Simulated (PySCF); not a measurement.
# C₂H₄O₂Si: electronic excitations at several levels of theory, part 2 of 2

PySCF 2.14.0. Atoms count from 0. Earlier steps stand in the parts before.

## 9. Excited states and response: wB97X-D/def2-SVPD

Job settings and geometry (Å):

```
{"job": {"kind": "uv", "xc": "wB97X-D", "basis": "def2-SVPD", "ip": true}, "charge": 0, "multiplicity": 1}
O     -1.951078    -1.052592     0.875383
C     -1.480622    -0.540493    -0.108227
Si    -0.059930     0.769864     0.026899
C      1.563695    -0.284634     0.061269
O      2.201360    -0.496854    -0.937563
H     -1.831222    -0.849084    -1.132256
H     -0.030998     1.658654    -1.168390
H     -0.231535     1.516738     1.305068
H      1.878732    -0.736234     1.043323
```

Level: TDDFT wB97X-D/def2-SVPD, vertical, gas phase, core orbitals frozen in the response.

What it wrote:

```text
coarse grid: 8448 points
cycle   1  E = -517.8443957622  dE =  5.705e-01  |g| = 1.057e+00  |ddm| = 3.398e+00
cycle   2  E = -517.4497298613  dE =  3.947e-01  |g| = 1.836e+00  |ddm| = 2.036e+00
cycle   3  E = -518.0889943857  dE = -6.393e-01  |g| = 5.016e-02  |ddm| = 1.296e+00
cycle   4  E = -518.0899052110  dE = -9.108e-04  |g| = 1.952e-02  |ddm| = 1.188e-01
cycle   5  E = -518.0900592614  dE = -1.541e-04  |g| = 5.672e-03  |ddm| = 4.484e-02
cycle   6  E = -518.0900805770  dE = -2.132e-05  |g| = 1.878e-03  |ddm| = 1.715e-02
cycle   7  E = -518.0900830525  dE = -2.475e-06  |g| = 9.306e-04  |ddm| = 5.125e-03
final grid: 78248 points
cycle   8  E = -518.1723226227  dE = -5.325e-05  |g| = 4.628e-03  |ddm| = 6.508e-02
cycle   9  E = -518.1723202251  dE =  2.398e-06  |g| = 6.359e-03  |ddm| = 1.298e-02
cycle  10  E = -518.1723276352  dE = -7.410e-06  |g| = 5.011e-04  |ddm| = 4.295e-03
cycle  11  E = -518.1723277465  dE = -1.113e-07  |g| = 1.465e-04  |ddm| = 1.392e-03
cycle  12  E = -518.1723277577  dE = -1.129e-08  |g| = 5.541e-05  |ddm| = 3.421e-04
cycle  13  E = -518.1723277601  dE = -2.324e-09  |g| = 3.267e-05  |ddm| = 1.566e-04
cycle  14  E = -518.1723277607  dE = -5.903e-10  |g| = 1.755e-05  |ddm| = 5.781e-05
converged SCF energy = -518.1723277607

Static polarisability (au): isotropic 59.203, principal 52.798 56.026 68.787

Singlet excitations
state   eV       nm        f      main configurations
  1   3.0498    406.5   0.00467   H->L 0.77, H-1->L+1 0.20
  2   3.3117    374.4   0.00163   H-1->L 0.56, H->L+1 0.39
  3   5.1525    240.6   0.00463   H->L+1 0.58, H-1->L 0.40
  4   5.7339    216.2   0.14839   H-1->L+1 0.73, H->L 0.21
  5   7.0250    176.5   0.00243   H->L+5 0.62, H->L+3 0.26
  6   7.1275    174.0   0.00784   H->L+3 0.52, H->L+5 0.25, H->L+2 0.12
  7   7.2300    171.5   0.02867   H->L+4 0.68, H-2->L 0.19
  8   7.2314    171.5   0.01240   H-2->L 0.71, H->L+4 0.14
  9   7.4133    167.2   0.03960   H->L+2 0.37, H-1->L+4 0.25, H->L+6 0.15
 10   7.7233    160.5   0.01003   H-1->L+3 0.54, H-1->L+2 0.12, H-1->L+4 0.10

Triplet excitations (Tamm-Dancoff, eV): 2.4231 2.6817 4.9007 5.1520
Vertical ionisation energy (delta-SCF) = 9.4773 eV
Vertical electron affinity (delta-SCF) = 0.3820 eV
```

Run time: 43 s. Hardware: 1 thread of Arm Neoverse V1, shared host; peak memory 0.67 GiB.

Key values: HOMO -9.10 eV, LUMO -0.60 eV; lowest singlet 3.05 eV.

## 10. Excited states and response: LC-wPBE/def2-SVPD

Settings changed since step 9:

```diff
@@ -1,2 +1,2 @@
-{"job": {"kind": "uv", "xc": "wB97X-D", "basis": "def2-SVPD", "ip": true}, "charge": 0, "multiplicity": 1}
+{"job": {"kind": "uv", "xc": "LC-wPBE", "basis": "def2-SVPD", "ip": true}, "charge": 0, "multiplicity": 1}
 O     -1.951078    -1.052592     0.875383
```

With the program's defaults for keys left out, this is: TDDFT LC-wPBE/def2-SVPD, vertical, gas phase, core orbitals frozen in the response.

What it wrote:

```text
coarse grid: 8448 points
cycle   1  E = -517.6521933121  dE =  5.841e-01  |g| = 1.082e+00  |ddm| = 3.427e+00
cycle   2  E = -517.3931771536  dE =  2.590e-01  |g| = 1.686e+00  |ddm| = 1.930e+00
cycle   3  E = -517.9130028491  dE = -5.198e-01  |g| = 5.864e-02  |ddm| = 1.194e+00
cycle   4  E = -517.9145443167  dE = -1.541e-03  |g| = 2.221e-02  |ddm| = 1.423e-01
cycle   5  E = -517.9148139090  dE = -2.696e-04  |g| = 7.532e-03  |ddm| = 6.103e-02
cycle   6  E = -517.9148544766  dE = -4.057e-05  |g| = 2.256e-03  |ddm| = 2.287e-02
cycle   7  E = -517.9148595397  dE = -5.063e-06  |g| = 7.801e-04  |ddm| = 8.466e-03
final grid: 78248 points
cycle   8  E = -518.0144512069  dE = -1.508e-05  |g| = 3.137e-03  |ddm| = 3.090e-02
cycle   9  E = -518.0144510079  dE =  1.990e-07  |g| = 3.829e-03  |ddm| = 5.501e-03
cycle  10  E = -518.0144535990  dE = -2.591e-06  |g| = 4.049e-04  |ddm| = 2.704e-03
cycle  11  E = -518.0144536676  dE = -6.858e-08  |g| = 1.611e-04  |ddm| = 8.648e-04
cycle  12  E = -518.0144536898  dE = -2.226e-08  |g| = 5.044e-05  |ddm| = 5.174e-04
cycle  13  E = -518.0144536937  dE = -3.863e-09  |g| = 2.400e-05  |ddm| = 1.906e-04
cycle  14  E = -518.0144536949  dE = -1.217e-09  |g| = 1.496e-05  |ddm| = 1.129e-04
cycle  15  E = -518.0144536951  dE = -2.169e-10  |g| = 8.097e-06  |ddm| = 3.703e-05
converged SCF energy = -518.0144536951

Static polarisability (au): isotropic 57.243, principal 51.416 54.544 65.771

Singlet excitations
state   eV       nm        f      main configurations
  1   3.0642    404.6   0.00270   H->L 0.70, H-1->L+1 0.23
  2   3.2845    377.5   0.00137   H-1->L 0.53, H->L+1 0.38
  3   5.9688    207.7   0.00803   H->L+1 0.56, H-1->L 0.40
  4   6.4316    192.8   0.15999   H-1->L+1 0.61, H->L 0.24
  5   7.3733    168.2   0.00080   H->L+5 0.69
  6   7.6174    162.8   0.00910   H->L+3 0.54, H->L+6 0.12, H->L+5 0.09
  7   7.6494    162.1   0.03957   H->L+4 0.44, H->L+2 0.12, H->L+3 0.10
  8   7.7109    160.8   0.03796   H->L+2 0.21, H->L+4 0.18, H->L+6 0.18
  9   7.9477    156.0   0.02228   H-2->L 0.72, H-1->L+5 0.11
 10   8.1408    152.3   0.00256   H-1->L+3 0.47, H->L+7 0.14

Triplet excitations (Tamm-Dancoff, eV): 2.3395 2.5538 5.4290 5.5630
Vertical ionisation energy (delta-SCF) = 9.7463 eV
Vertical electron affinity (delta-SCF) = 0.3307 eV
```

Run time: 75 s. Hardware: 1 thread of Arm Neoverse V1, shared host; peak memory 0.66 GiB.

This run: HOMO -9.86 eV, LUMO -0.02 eV; lowest singlet 3.06 eV.

## 11. Excited states and response: PBE0/6-31G*

Settings changed since step 10:

```diff
@@ -1,2 +1,2 @@
-{"job": {"kind": "uv", "xc": "LC-wPBE", "basis": "def2-SVPD", "ip": true}, "charge": 0, "multiplicity": 1}
+{"job": {"kind": "uv", "xc": "PBE0", "basis": "6-31G*"}, "charge": 0, "multiplicity": 1}
 O     -1.951078    -1.052592     0.875383
```

With the program's defaults for keys left out, this is: TDDFT PBE0/6-31G*, vertical, gas phase, core orbitals frozen in the response.

What it wrote:

```text
coarse grid: 8448 points
cycle   1  E = -517.9378602327  dE =  6.029e-01  |g| = 9.953e-01  |ddm| = 2.932e+00
cycle   2  E = -517.0492614241  dE =  8.886e-01  |g| = 2.297e+00  |ddm| = 2.490e+00
cycle   3  E = -518.1464339181  dE = -1.097e+00  |g| = 5.487e-02  |ddm| = 1.840e+00
cycle   4  E = -518.1469836235  dE = -5.497e-04  |g| = 3.857e-02  |ddm| = 1.016e-01
cycle   5  E = -518.1473521007  dE = -3.685e-04  |g| = 9.500e-03  |ddm| = 3.783e-02
cycle   6  E = -518.1473707474  dE = -1.865e-05  |g| = 4.193e-03  |ddm| = 1.118e-02
cycle   7  E = -518.1473736832  dE = -2.936e-06  |g| = 1.815e-03  |ddm| = 3.506e-03
final grid: 78248 points
cycle   8  E = -518.0962605819  dE =  1.544e-05  |g| = 1.295e-02  |ddm| = 1.408e-02
cycle   9  E = -518.0961475033  dE =  1.131e-04  |g| = 2.727e-02  |ddm| = 2.424e-02
cycle  10  E = -518.0962935955  dE = -1.461e-04  |g| = 9.115e-04  |ddm| = 1.715e-02
cycle  11  E = -518.0962938222  dE = -2.267e-07  |g| = 5.741e-05  |ddm| = 1.032e-03
cycle  12  E = -518.0962938231  dE = -9.256e-10  |g| = 4.095e-05  |ddm| = 1.171e-04
cycle  13  E = -518.0962938234  dE = -2.801e-10  |g| = 2.672e-05  |ddm| = 4.644e-05
converged SCF energy = -518.0962938234

Static polarisability (au): isotropic 49.854, principal 41.971 48.177 59.415

Singlet excitations
state   eV       nm        f      main configurations
  1   3.0526    406.2   0.00970   H->L 0.82, H-1->L+1 0.16
  2   3.3458    370.6   0.00185   H-1->L 0.64, H->L+1 0.33
  3   4.4793    276.8   0.00663   H->L+1 0.65, H-1->L 0.34
  4   5.2220    237.4   0.15431   H-1->L+1 0.81, H->L 0.16
  5   7.0350    176.2   0.01753   H-2->L 0.56, H->L+2 0.24, H->L+3 0.13
  6   7.0432    176.0   0.01653   H-2->L 0.37, H->L+3 0.35, H->L+2 0.15
  7   7.1090    174.4   0.03734   H->L+2 0.54, H->L+3 0.33
  8   7.1827    172.6   0.01379   H->L+4 0.78, H->L+3 0.13
  9   7.5265    164.7   0.06722   H-1->L+2 0.86
 10   7.7611    159.8   0.00070   H-2->L+1 0.97

Triplet excitations (Tamm-Dancoff, eV): 2.3159 2.6289 4.2291 4.5326
```

Run time: 5.3 s. Hardware: 1 thread of Arm Neoverse V1, shared host; peak memory 0.44 GiB.

Key values: HOMO -6.90 eV, LUMO -2.03 eV; lowest singlet 3.05 eV.

## 12. Excited states and response: PBE0/def2-SVP

Settings changed since step 11:

```diff
@@ -1,2 +1,2 @@
-{"job": {"kind": "uv", "xc": "PBE0", "basis": "6-31G*"}, "charge": 0, "multiplicity": 1}
+{"job": {"kind": "uv", "xc": "PBE0", "basis": "def2-SVP"}, "charge": 0, "multiplicity": 1}
 O     -1.951078    -1.052592     0.875383
```

With the program's defaults for keys left out, this is: TDDFT PBE0/def2-SVP, vertical, gas phase, core orbitals frozen in the response.

What it wrote:

```text
coarse grid: 8448 points
cycle   1  E = -517.5660228313  dE =  5.682e-01  |g| = 9.976e-01  |ddm| = 3.149e+00
cycle   2  E = -516.6536803986  dE =  9.123e-01  |g| = 2.321e+00  |ddm| = 2.654e+00
cycle   3  E = -517.7755716060  dE = -1.122e+00  |g| = 4.761e-02  |ddm| = 1.987e+00
cycle   4  E = -517.7760048056  dE = -4.332e-04  |g| = 3.265e-02  |ddm| = 8.973e-02
cycle   5  E = -517.7762594911  dE = -2.547e-04  |g| = 9.691e-03  |ddm| = 3.524e-02
cycle   6  E = -517.7762782995  dE = -1.881e-05  |g| = 4.418e-03  |ddm| = 1.150e-02
cycle   7  E = -517.7762816443  dE = -3.345e-06  |g| = 1.762e-03  |ddm| = 3.817e-03
final grid: 78248 points
cycle   8  E = -517.8558586289  dE =  1.670e-05  |g| = 1.359e-02  |ddm| = 1.739e-02
cycle   9  E = -517.8557312480  dE =  1.274e-04  |g| = 2.883e-02  |ddm| = 2.714e-02
cycle  10  E = -517.8558944491  dE = -1.632e-04  |g| = 6.342e-04  |ddm| = 1.912e-02
cycle  11  E = -517.8558945596  dE = -1.105e-07  |g| = 8.034e-05  |ddm| = 8.481e-04
cycle  12  E = -517.8558945615  dE = -1.882e-09  |g| = 3.043e-05  |ddm| = 1.268e-04
cycle  13  E = -517.8558945616  dE = -1.488e-10  |g| = 2.391e-05  |ddm| = 4.369e-05
converged SCF energy = -517.8558945616

Static polarisability (au): isotropic 52.239, principal 44.815 50.713 61.189

Singlet excitations
state   eV       nm        f      main configurations
  1   2.9879    415.0   0.00941   H->L 0.83, H-1->L+1 0.15
  2   3.2965    376.1   0.00212   H-1->L 0.65, H->L+1 0.32
  3   4.4544    278.3   0.00510   H->L+1 0.66, H-1->L 0.33
  4   5.2057    238.2   0.14813   H-1->L+1 0.82, H->L 0.16
  5   6.8781    180.3   0.00761   H->L+2 0.69, H-2->L 0.24
  6   6.8870    180.0   0.00853   H-2->L 0.73, H->L+2 0.23
  7   7.0444    176.0   0.01489   H->L+3 0.92
  8   7.2318    171.4   0.06647   H->L+4 0.85
  9   7.5608    164.0   0.06333   H-1->L+2 0.76, H-1->L+4 0.11
 10   7.6650    161.8   0.04462   H-1->L+4 0.73, H-1->L+2 0.13

Triplet excitations (Tamm-Dancoff, eV): 2.2412 2.5665 4.2121 4.5209
```

Wall time 6 s (1 thread of Arm Neoverse V1, shared host); peak memory 0.47 GiB.

This run: HOMO -7.00 eV, LUMO -2.20 eV; lowest singlet 2.99 eV.

## 13. Side by side: electronic excitations

Excitations and ground-state properties, with basis size and wall time:

| run | lowest singlet (eV) | brightest (eV) | f | gap (eV) | α (Å³) | μ (D) | functions | time |
| --- | --- | --- | --- | --- | --- | --- | --- | --- |
| LDA/def2-SVPD | 2.62 | 3.92 | 0.101 | 2.15 | 10.16 | 1.34 | 142 | 36 s |
| PBE/def2-SVPD | 2.70 | 3.99 | 0.094 | 2.28 | 9.95 | 1.31 | 142 | 46 s |
| B3LYP/def2-SVPD | 2.95 | 4.83 | 0.116 | 4.32 | 9.13 | 1.53 | 142 | 40 s |
| PBE0/def2-SVPD | 2.97 | 5.05 | 0.130 | 4.76 | 9.02 | 1.50 | 142 | 37 s |
| BHandHLYP/def2-SVPD | 3.16 | 6.25 | 0.162 | 7.36 | 8.48 | 1.73 | 142 | 44 s |
| CAM-B3LYP/def2-SVPD | 3.03 | 5.72 | 0.138 | 7.36 | 8.76 | 1.64 | 142 | 45 s |
| wB97X-D/def2-SVPD | 3.05 | 5.73 | 0.148 | 8.50 | 8.77 | 1.58 | 142 | 43 s |
| LC-wPBE/def2-SVPD | 3.06 | 6.43 | 0.160 | 9.84 | 8.48 | 1.62 | 142 | 75 s |
| PBE0/6-31G* | 3.05 | 5.22 | 0.154 | 4.86 | 7.39 | 1.33 | 82 | 5.3 s |
| PBE0/def2-SVP | 2.99 | 5.21 | 0.148 | 4.80 | 7.74 | 1.34 | 94 | 6 s |

## 14. Results

What follows sums up all 2 parts.

| quantity | value |
| --- | --- |
| point group | C1 |
| rotational constants (main isotopes) | 8.17, 2.15, 1.91 GHz |
| lowest singlet (LDA/def2-SVPD) | 2.62 eV (473 nm), f = 0.028 |
| brightest single state of those computed | state 4, 3.92 eV, f = 0.101 |
| lowest triplet | 1.95 eV |
| vertical ionisation energy (ΔSCF) | 8.96 eV |
| vertical electron affinity (ΔSCF) | 0.95 eV |
| range of the lowest singlet | 2.62 to 3.16 eV |

**Reading.** Single values in the summary come from the first run of each kind that ended normally (LDA/def2-SVPD), which need not be the best level. Relaxing lowered the energy by 0.067 eV in 10 steps; the close pair that moved most is Si2–H6, from 1.448 to 1.490 Å. The first singlet state (HOMO→LUMO 0.97) lies at 2.62 eV and is weak; of the 10 states computed, the strongest absorption comes from state 4 at 3.92 eV. State 1 absorbs in the visible (473 nm). The lowest triplet lies 0.68 eV below the lowest singlet (triplets in Tamm-Dancoff, singlets in full TDDFT). The orbital energy would give 5.95 eV for ionisation, ΔSCF gives 8.96 eV. The lowest singlet runs from 2.62 eV (LDA/def2-SVPD) to 3.16 eV (BHandHLYP/def2-SVPD), while the orbital gap spans 2.15 to 9.84 eV. The lowest state need not be the same one in every run. The runs solved for a few states only, so the brightest column depends on that window.
